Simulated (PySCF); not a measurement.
# C6H6N2S: a tour of settings

Aim: see how C6H6N2S (`CC(=S)c1ccnnc1`) answers to the choice of functional, basis, grid and SCF options.

Programs: PySCF 2.14.0, with density-fitted response routines of our own. Each step states its level of theory. These are calculated values for one molecule in the gas phase, unless marked as measured. Atoms count from 0, in the outputs and in this text.

## (1) Starting geometry

15 atoms, charge 0, multiplicity 1; geometry from: GFN2-xTB.

Bonds of the start (Å): C0–C1 1.49, C1–S2 1.64, C1–C3 1.46, C3–C4 1.39, C4–C5 1.39, C5–N6 1.32, N6–N7 1.30, N7–C8 1.31, C8–C3 1.41, C0–H9 1.09, C0–H10 1.09, C0–H11 1.09, C4–H12 1.08, C5–H13 1.08, C8–H14 1.08.

## (2) NMR shieldings: PBE0/pcSseg-1

What the job is given:

```
{"job": {"kind": "nmr", "xc": "PBE0", "basis": "pcSseg-1"}, "charge": 0, "multiplicity": 1}
C     -2.304098     0.136981    -0.487700
C     -1.256468    -0.451058     0.393128
S     -1.655276    -1.452035     1.623578
C      0.132670    -0.078812     0.171808
C      1.191588    -0.860830     0.629363
C      2.481567    -0.425874     0.351793
N      2.731045     0.664792    -0.350088
N      1.754735     1.423762    -0.739553
C      0.504720     1.105546    -0.493318
H     -3.247913    -0.382605    -0.343085
H     -2.010100     0.081552    -1.535520
H     -2.452825     1.188805    -0.235893
H      1.001810    -1.785535     1.153518
H      3.351017    -0.979808     0.674903
H     -0.226887     1.823107    -0.834845
```

Level: GIAO PBE0/pcSseg-1 NMR shielding, non-relativistic, gas phase.

Run with:

```
$ OMP_NUM_THREADS=1 python probes_run.py task.json out
```

This one command runs all jobs of the session in turn.

Log:

```text
coarse grid: 13984 points
cycle   1  E = -739.1853801509  dE =  1.658e+00  |g| = 4.005e-01  |ddm| = 4.101e+00
cycle   2  E = -739.1242792909  dE =  6.110e-02  |g| = 6.294e-01  |ddm| = 1.418e+00
cycle   3  E = -739.2236779692  dE = -9.940e-02  |g| = 1.596e-01  |ddm| = 9.920e-01
cycle   4  E = -739.2299247269  dE = -6.247e-03  |g| = 4.967e-02  |ddm| = 2.328e-01
cycle   5  E = -739.2305392982  dE = -6.146e-04  |g| = 1.462e-02  |ddm| = 7.929e-02
cycle   6  E = -739.2305839199  dE = -4.462e-05  |g| = 7.323e-03  |ddm| = 2.413e-02
cycle   7  E = -739.2305964670  dE = -1.255e-05  |g| = 1.415e-03  |ddm| = 7.850e-03
cycle   8  E = -739.2305968926  dE = -4.256e-07  |g| = 4.770e-04  |ddm| = 1.662e-03
final grid: 133216 points
cycle   9  E = -739.2837852540  dE = -3.326e-05  |g| = 9.529e-03  |ddm| = 5.235e-02
cycle  10  E = -739.2837305238  dE =  5.473e-05  |g| = 1.659e-02  |ddm| = 3.279e-02
cycle  11  E = -739.2838078731  dE = -7.735e-05  |g| = 2.844e-03  |ddm| = 2.438e-02
cycle  12  E = -739.2838099246  dE = -2.052e-06  |g| = 5.226e-04  |ddm| = 3.605e-03
cycle  13  E = -739.2838099882  dE = -6.357e-08  |g| = 2.485e-04  |ddm| = 8.469e-04
cycle  14  E = -739.2838100022  dE = -1.404e-08  |g| = 6.476e-05  |ddm| = 3.151e-04
cycle  15  E = -739.2838100033  dE = -1.017e-09  |g| = 2.460e-05  |ddm| = 1.037e-04
cycle  16  E = -739.2838100034  dE = -1.364e-10  |g| = 8.302e-06  |ddm| = 3.207e-05
converged SCF energy = -739.2838100034

GIAO shielding tensors (ppm)
atom      isotropic    diamagn.    paramagn.     s11        s22        s33       span
  0 C      146.366     248.592    -102.226    123.496    133.828    181.775     58.278
  1 C      -77.715     257.460    -335.176   -247.485   -127.653    141.992    389.478
  2 S     -664.340    1057.437   -1721.777  -2213.976   -416.398    637.354   2851.330
  3 C       48.987     262.786    -213.799    -53.008     30.436    169.533    222.541
  4 C       59.748     251.912    -192.164    -47.096     45.160    181.180    228.277
  5 C       29.316     250.503    -221.186   -104.185     43.830    148.304    252.488
  6 N     -230.844     321.632    -552.476   -734.240   -214.578    256.285    990.525
  7 N     -202.437     321.900    -524.337   -654.095   -208.242    255.025    909.120
  8 C       43.192     248.024    -204.831    -55.437     40.475    144.540    199.977
  9 H       27.948      28.601      -0.654     23.916     28.425     31.502      7.585
 10 H       28.273      29.791      -1.518     24.700     28.520     31.598      6.898
 11 H       28.171      28.831      -0.660     24.395     27.721     32.398      8.003
 12 H       23.670      32.703      -9.033     18.546     23.409     29.055     10.509
 13 H       21.808      28.266      -6.458     17.977     19.624     27.822      9.844
 14 H       22.068      32.001      -9.933     18.668     19.538     27.998      9.330
```

It took 51 s on 1 thread of Arm Neoverse N1, shared host; peak memory 0.86 GiB.

Shifts follow as δ = σ(reference) − σ, with reference shieldings (ppm) from runs at the same level and on the same kind of geometry: 1H TMS 31.72, 13C TMS 186.9, 15N NH3 267.7, 33S CS2 504. The references are single molecules in the gas phase, so shifts against H2O, NH3, PH3, H3PO4 or CFCl3 are not on the usual liquid scales and can be off by tens of ppm. Atoms listed in one row are averaged.

| atoms | environment | σ (ppm) | δ (ppm) | δ scaled to CDCl3 |
| --- | --- | --- | --- | --- |
| C1 | thiocarbonyl carbon | -77.7 | 264.6 | 252.0 |
| C5 | aromatic CH next to a ring nitrogen | 29.3 | 157.6 | 151.9 |
| C8 | aromatic CH next to a ring nitrogen | 43.2 | 143.7 | 138.4 |
| C3 | substituted aromatic carbon | 49.0 | 137.9 | 132.7 |
| C4 | aromatic CH | 59.7 | 127.2 | 122.2 |
| C0 | methyl carbon | 146.4 | 40.6 | 37.7 |
| H13 | hydrogen on an aromatic CH next to a ring nitrogen | 21.81 | 9.91 | 9.45 |
| H14 | hydrogen on an aromatic CH next to a ring nitrogen | 22.07 | 9.65 | 9.20 |
| H12 | hydrogen on an aromatic CH | 23.67 | 8.05 | 7.69 |
| H9, H10, H11 | hydrogen on a methyl carbon | 28.13 | 3.59 | 3.49 |
| S2 | thione sulfur | -664 | 1168 | – |
| N6 | pyridine-type ring nitrogen | -230.8 | 498.6 | – |
| N7 | pyridine-type ring nitrogen | -202.4 | 470.2 | – |

The scaled column applies a straight-line fit of computed shieldings to shifts measured in CDCl3, with any fitted terms for Cl, Br or S neighbours (root-mean-square error 0.16 ppm for H, 1.9 ppm for C).

The run also stored atomic charges by several schemes (e):

| atoms | Mulliken | IAO | Hirshfeld | ESP fit |
| --- | --- | --- | --- | --- |
| C0 | -0.15 | -0.44 | -0.12 | -0.19 |
| C1 | -0.35 | -0.03 | 0.05 | 0.00 |
| S2 | -0.02 | -0.06 | -0.09 | -0.17 |
| C3 | -0.17 | -0.02 | 0.00 | 0.21 |
| C4 | -0.01 | -0.12 | -0.03 | -0.46 |
| C5 | 0.14 | -0.03 | 0.02 | 0.53 |
| N6 | -0.21 | -0.14 | -0.10 | -0.38 |
| N7 | -0.23 | -0.15 | -0.10 | -0.30 |
| C8 | 0.23 | -0.03 | 0.02 | 0.30 |

Mayer bond orders: C0–C1 1.06, C1–S2 1.90, C1–C3 0.96, C3–C4 1.43, C4–C5 1.36, C5–N6 1.49, N6–N7 1.32, N7–C8 1.51, C8–C3 1.28.

Ring of atoms C3, C4, C5, N6, N7, C8: NICS(0) -5.5, NICS(1) -11.1, NICS(1)zz -26.6 ppm (means of both faces).

## (3) Ultraviolet spectrum: PBE0/def2-SVPD

The job, as its differences from that of step 2:

```diff
@@ -1,2 +1,2 @@
-{"job": {"kind": "nmr", "xc": "PBE0", "basis": "pcSseg-1"}, "charge": 0, "multiplicity": 1}
+{"job": {"kind": "uv", "xc": "PBE0", "basis": "def2-SVPD", "nstates": 6, "ntriplets": 2}, "charge": 0, "multiplicity": 1}
 C     -2.304098     0.136981    -0.487700
```

With the program's defaults for keys left out, this is: TDDFT PBE0/def2-SVPD, vertical, gas phase, core orbitals frozen in the response.

Log:

```text
coarse grid: 13984 points
cycle   1  E = -738.8711520655  dE =  1.575e+00  |g| = 3.819e-01  |ddm| = 8.777e+00
cycle   2  E = -738.8122703992  dE =  5.888e-02  |g| = 6.058e-01  |ddm| = 2.988e+00
cycle   3  E = -738.9080062738  dE = -9.574e-02  |g| = 1.511e-01  |ddm| = 1.781e+00
cycle   4  E = -738.9138459658  dE = -5.840e-03  |g| = 4.582e-02  |ddm| = 4.938e-01
cycle   5  E = -738.9143661393  dE = -5.202e-04  |g| = 1.571e-02  |ddm| = 1.853e-01
cycle   6  E = -738.9144246230  dE = -5.848e-05  |g| = 6.988e-03  |ddm| = 7.945e-02
cycle   7  E = -738.9144361733  dE = -1.155e-05  |g| = 1.344e-03  |ddm| = 1.965e-02
cycle   8  E = -738.9144365767  dE = -4.034e-07  |g| = 4.789e-04  |ddm| = 3.657e-03
final grid: 133216 points
cycle   9  E = -738.9938584986  dE = -3.394e-05  |g| = 9.449e-03  |ddm| = 2.011e-01
cycle  10  E = -738.9937991671  dE =  5.933e-05  |g| = 1.675e-02  |ddm| = 8.104e-02
cycle  11  E = -738.9938824512  dE = -8.328e-05  |g| = 2.668e-03  |ddm| = 5.029e-02
cycle  12  E = -738.9938843005  dE = -1.849e-06  |g| = 5.311e-04  |ddm| = 7.981e-03
cycle  13  E = -738.9938843682  dE = -6.773e-08  |g| = 2.425e-04  |ddm| = 2.007e-03
cycle  14  E = -738.9938843820  dE = -1.376e-08  |g| = 6.359e-05  |ddm| = 8.341e-04
cycle  15  E = -738.9938843830  dE = -9.998e-10  |g| = 2.522e-05  |ddm| = 2.745e-04
converged SCF energy = -738.9938843830

Static polarisability (au): isotropic 106.042, principal 63.567 108.971 145.586

Singlet excitations
state   eV       nm        f      main configurations
  1   2.0524    604.1   0.00027   H->L 0.56, H-1->L 0.42
  2   2.4309    510.0   0.00494   H-1->L 0.55, H->L 0.41
  3   3.7899    327.1   0.00173   H->L+1 0.65, H-1->L+1 0.34
  4   4.4195    280.5   0.17087   H-2->L 0.63, H-1->L+1 0.21, H->L+1 0.11
  5   4.5520    272.4   0.10378   H-1->L+1 0.40, H-2->L 0.28, H->L+1 0.21
  6   4.6809    264.9   0.01197   H-3->L 0.88

Triplet excitations (Tamm-Dancoff, eV): 1.5978 2.0005
```

Run time: 67 s. Hardware: 1 thread of Arm Neoverse N1, shared host; peak memory 1.1 GiB.

Frontier orbitals and where they lie:

| orbital | eV | atoms |
| --- | --- | --- |
| HOMO−3 | -8.94 | C5 25 %, N7 19 %, C4 18 % |
| HOMO−2 | -8.26 | S2 38 %, C1 18 %, C3 11 % |
| HOMO−1 | -6.98 | S2 44 %, N6 18 %, N7 15 % |
| HOMO | -6.88 | S2 32 %, N7 24 %, N6 20 % |
| LUMO | -3.31 | S2 31 %, C1 25 %, N6 9 % |
| LUMO+1 | -1.43 | N7 23 %, C8 19 %, C4 19 % |
| LUMO+2 | -0.69 | N6 17 %, C5 16 %, C3 16 % |

With each of the 6 states as a Gaussian band of 0.4 eV half-width at 1/e, the curve within the window shown has maxima at 512 nm (ε 200), 277 nm (ε 11,000) L/(mol cm). Beyond the last state computed it falls off for lack of states. The curve at chosen wavelengths:

(nm, ε (L/mol/cm)): (249, 2572), (273, 10923), (297, 6632), (321, 1294), (346, 154), (370, 28), (394, 14), (418, 34), (442, 84), (466, 145), (491, 192), (515, 204), (539, 187), (563, 154), (587, 117), (611, 84), (636, 57), (660, 39), (684, 26), (708, 17), (732, 12), (756, 8), (781, 5), (805, 4), (829, 2), (853, 2)

Further results of this job:

| property | computed |
| --- | --- |
| dipole moment (D) | 2.24 |
| polarisability (Å³) | 15.71 |
| HOMO–LUMO gap (eV) | 3.57 |
| −ε(HOMO) (eV) | 6.88 |

## (4) Shielding tensors: LC-wPBE/def2-SVPD

What the job is given:

```
{"job": {"kind": "nmr", "xc": "LC-wPBE", "basis": "def2-SVPD", "pop": true, "scf": {"max_cycle": 88}}, "charge": 0, "multiplicity": 1}
C     -1.218868     0.072463    -0.257993
C     -0.664672    -0.238610     0.207965
S     -0.875641    -0.768127     0.858873
C      0.070182    -0.041692     0.090886
C      0.630350    -0.455379     0.332933
C      1.312749    -0.225287     0.186098
N      1.444723     0.351675    -0.185197
N      0.928255     0.753170    -0.391224
C      0.266997     0.584834    -0.260965
H     -1.718146    -0.202398    -0.181492
H     -1.063343     0.043141    -0.812290
H     -1.297544     0.628878    -0.124787
H      0.529957    -0.944548     0.610211
H      1.772688    -0.518318     0.357024
H     -0.120023     0.964424    -0.441633
```

Method: GIAO LC-wPBE/def2-SVPD NMR shielding, non-relativistic, gas phase.

Log:

```text
final grid: 133216 points
cycle   1  E = -716.3730408919  dE =  4.785e+01  |g| = 3.949e+00  |ddm| = 1.313e+03
cycle   2  E = -700.9525215019  dE =  1.542e+01  |g| = 9.233e+00  |ddm| = 6.303e+03
cycle   3  E = -718.5526244907  dE = -1.760e+01  |g| = 9.613e-01  |ddm| = 6.378e+03
cycle   4  E = -718.6381847562  dE = -8.556e-02  |g| = 9.030e-01  |ddm| = 1.302e+02
cycle   5  E = -718.7631344827  dE = -1.249e-01  |g| = 3.082e-01  |ddm| = 4.100e+01
cycle   6  E = -718.7841418883  dE = -2.101e-02  |g| = 1.169e-01  |ddm| = 3.252e+01
cycle   7  E = -718.7890911136  dE = -4.949e-03  |g| = 6.877e-02  |ddm| = 1.173e+01
cycle   8  E = -718.7925375136  dE = -3.446e-03  |g| = 4.069e-02  |ddm| = 1.568e+01
cycle   9  E = -718.7946361963  dE = -2.099e-03  |g| = 2.219e-02  |ddm| = 1.479e+01
cycle  10  E = -718.7954622806  dE = -8.261e-04  |g| = 1.151e-02  |ddm| = 1.215e+01
cycle  11  E = -718.7957863483  dE = -3.241e-04  |g| = 4.940e-03  |ddm| = 1.091e+01
cycle  12  E = -718.7958686679  dE = -8.232e-05  |g| = 2.574e-03  |ddm| = 6.747e+00
cycle  13  E = -718.7958924373  dE = -2.377e-05  |g| = 1.413e-03  |ddm| = 4.595e+00
cycle  14  E = -718.7958948698  dE = -2.432e-06  |g| = 9.759e-04  |ddm| = 1.118e+00
cycle  15  E = -718.7958975538  dE = -2.684e-06  |g| = 4.287e-04  |ddm| = 1.697e+00
cycle  16  E = -718.7958980388  dE = -4.850e-07  |g| = 2.952e-04  |ddm| = 3.635e-01
cycle  17  E = -718.7958983415  dE = -3.028e-07  |g| = 1.737e-04  |ddm| = 2.895e-01
cycle  18  E = -718.7958985653  dE = -2.237e-07  |g| = 1.253e-04  |ddm| = 3.141e-01
cycle  19  E = -718.7958986880  dE = -1.227e-07  |g| = 8.814e-05  |ddm| = 3.266e-01
cycle  20  E = -718.7958987339  dE = -4.598e-08  |g| = 5.247e-05  |ddm| = 1.885e-01
cycle  21  E = -718.7958987244  dE =  9.495e-09  |g| = 4.252e-05  |ddm| = 1.115e-01
cycle  22  E = -718.7958987352  dE = -1.077e-08  |g| = 2.442e-05  |ddm| = 1.171e-01
cycle  23  E = -718.7958987383  dE = -3.083e-09  |g| = 1.491e-05  |ddm| = 6.171e-02
cycle  24  E = -718.7958987397  dE = -1.435e-09  |g| = 1.052e-05  |ddm| = 6.024e-02
cycle  25  E = -718.7958987399  dE = -1.669e-10  |g| = 4.408e-06  |ddm| = 1.195e-02
converged SCF energy = -718.7958987399

GIAO shielding tensors (ppm)
atom      isotropic    diamagn.    paramagn.     s11        s22        s33       span
  0 C      205.567    -376.182     581.749    156.062    212.675    247.965     91.902
  1 C        2.776     433.624    -430.847   -157.491    -26.003    191.824    349.315
  2 S     -230.994    1019.794   -1250.788   -987.085    -49.283    343.386   1330.471
  3 C       73.987     282.948    -208.961    -77.579    124.429    175.110    252.689
  4 C       -6.550    -252.981     246.431   -123.326     -3.336    107.013    230.339
  5 C       -4.156     143.983    -148.139   -173.534     60.950    100.115    273.649
  6 N     -154.961      61.188    -216.149   -373.631   -121.199     29.947    403.579
  7 N      -11.931     120.031    -131.962   -185.766    -11.601    161.573    347.339
  8 C      115.830     -62.385     178.215     14.370     96.359    236.760    222.390
  9 H       46.943     -43.681      90.624     36.145     46.254     58.431     22.286
 10 H       52.338    -151.383     203.721     40.323     46.630     70.061     29.738
 11 H       55.710    -195.177     250.887     38.127     52.374     76.631     38.504
 12 H       29.402     -69.348      98.750     -8.493     44.176     52.524     61.018
 13 H       25.535      84.384     -58.849    -11.579     36.789     51.395     62.975
 14 H       36.299     -17.376      53.675     18.453     32.314     58.130     39.678
```

It took 2.8 min on 1 thread of Arm Neoverse N1, shared host; peak memory 1.1 GiB.

The run ended normally, but its values are not to be used for the molecule: all coordinates were scaled by 0.529, as when Å and bohr are mixed up. Its HOMO lies at -4.64 eV, against -6.89 eV in step 2 (PBE0/pcSseg-1), a different level, so the two don't compare directly.

## (5) Shielding tensors: PBE0/cc-pVDZ

What the job is given:

```
{"job": {"kind": "nmr", "xc": "PBE0", "basis": "cc-pVDZ", "pop": true}, "charge": 0, "multiplicity": 1}
C     -2.304098     0.136981    -0.487700
C     -1.256468    -0.451058     0.393128
S     -1.655276    -1.452035     1.623578
C      0.132670    -0.078812     0.171808
C      1.191588    -0.860830     0.629363
C      2.481567    -0.425874     0.351793
N      2.731045     0.664792    -0.350088
N      1.754735     1.423762    -0.739553
C      0.504720     1.105546    -0.493318
H     -3.247913    -0.382605    -0.343085
H     -2.010100     0.081552    -1.535520
H     -2.452825     1.188805    -0.235893
H      1.001810    -1.785535     1.153518
H      3.351017    -0.979808     0.674903
H     -0.226887     1.823107    -0.834845
```

Method: GIAO PBE0/cc-pVDZ NMR shielding, non-relativistic, gas phase.

Log:

```text
coarse grid: 13984 points
cycle   1  E = -739.3089019194  dE =  1.701e+00  |g| = 3.905e-01  |ddm| = 7.761e+00
cycle   2  E = -739.2435277597  dE =  6.537e-02  |g| = 6.304e-01  |ddm| = 1.864e+00
cycle   3  E = -739.3478204574  dE = -1.043e-01  |g| = 1.515e-01  |ddm| = 1.167e+00
cycle   4  E = -739.3537577484  dE = -5.937e-03  |g| = 4.428e-02  |ddm| = 2.977e-01
cycle   5  E = -739.3542475049  dE = -4.898e-04  |g| = 1.465e-02  |ddm| = 9.104e-02
cycle   6  E = -739.3542981900  dE = -5.069e-05  |g| = 6.413e-03  |ddm| = 3.185e-02
cycle   7  E = -739.3543079154  dE = -9.725e-06  |g| = 1.341e-03  |ddm| = 1.028e-02
final grid: 133216 points
cycle   8  E = -739.3734620409  dE = -2.060e-05  |g| = 1.088e-02  |ddm| = 7.984e-02
cycle   9  E = -739.3733757452  dE =  8.630e-05  |g| = 2.013e-02  |ddm| = 5.358e-02
cycle  10  E = -739.3734945825  dE = -1.188e-04  |g| = 2.648e-03  |ddm| = 3.618e-02
cycle  11  E = -739.3734963702  dE = -1.788e-06  |g| = 5.957e-04  |ddm| = 4.594e-03
cycle  12  E = -739.3734964552  dE = -8.498e-08  |g| = 2.341e-04  |ddm| = 1.209e-03
cycle  13  E = -739.3734964681  dE = -1.292e-08  |g| = 5.881e-05  |ddm| = 3.883e-04
cycle  14  E = -739.3734964690  dE = -8.940e-10  |g| = 2.540e-05  |ddm| = 1.486e-04
converged SCF energy = -739.3734964690

GIAO shielding tensors (ppm)
atom      isotropic    diamagn.    paramagn.     s11        s22        s33       span
  0 C      160.615     248.999     -88.384    141.435    147.718    192.693     51.258
  1 C      -56.306     252.877    -309.183   -217.688   -103.891    152.661    370.348
  2 S     -506.847    1060.154   -1567.000  -1918.065   -291.154    688.679   2606.743
  3 C       64.010     255.142    -191.132    -29.769     43.966    177.833    207.602
  4 C       76.382     256.298    -179.916    -23.479     60.787    191.837    215.317
  5 C       47.789     253.141    -205.352    -78.571     60.550    161.389    239.960
  6 N     -189.699     325.810    -515.509   -658.844   -178.490    268.235    927.079
  7 N     -164.113     324.539    -488.652   -584.844   -172.465    264.969    849.813
  8 C       60.879     255.485    -194.607    -32.009     56.550    158.095    190.104
  9 H       28.143      28.319      -0.176     24.303     28.884     31.241      6.938
 10 H       28.362      31.156      -2.794     24.787     28.772     31.526      6.739
 11 H       28.305      29.794      -1.489     24.560     27.956     32.398      7.837
 12 H       23.869      33.406      -9.537     18.915     23.279     29.414     10.499
 13 H       21.935      28.248      -6.312     17.689     19.839     28.279     10.590
 14 H       22.149      33.836     -11.688     18.794     19.392     28.260      9.466
```

Wall time 42 s (1 thread of Arm Neoverse N1, shared host); peak memory 0.83 GiB.

In short: δ C1 255.4, C5 151.3, C8 138.2, C3 135.1, H13 9.81, H14 9.60 ppm.

(Part 1 of 2 ends here.)
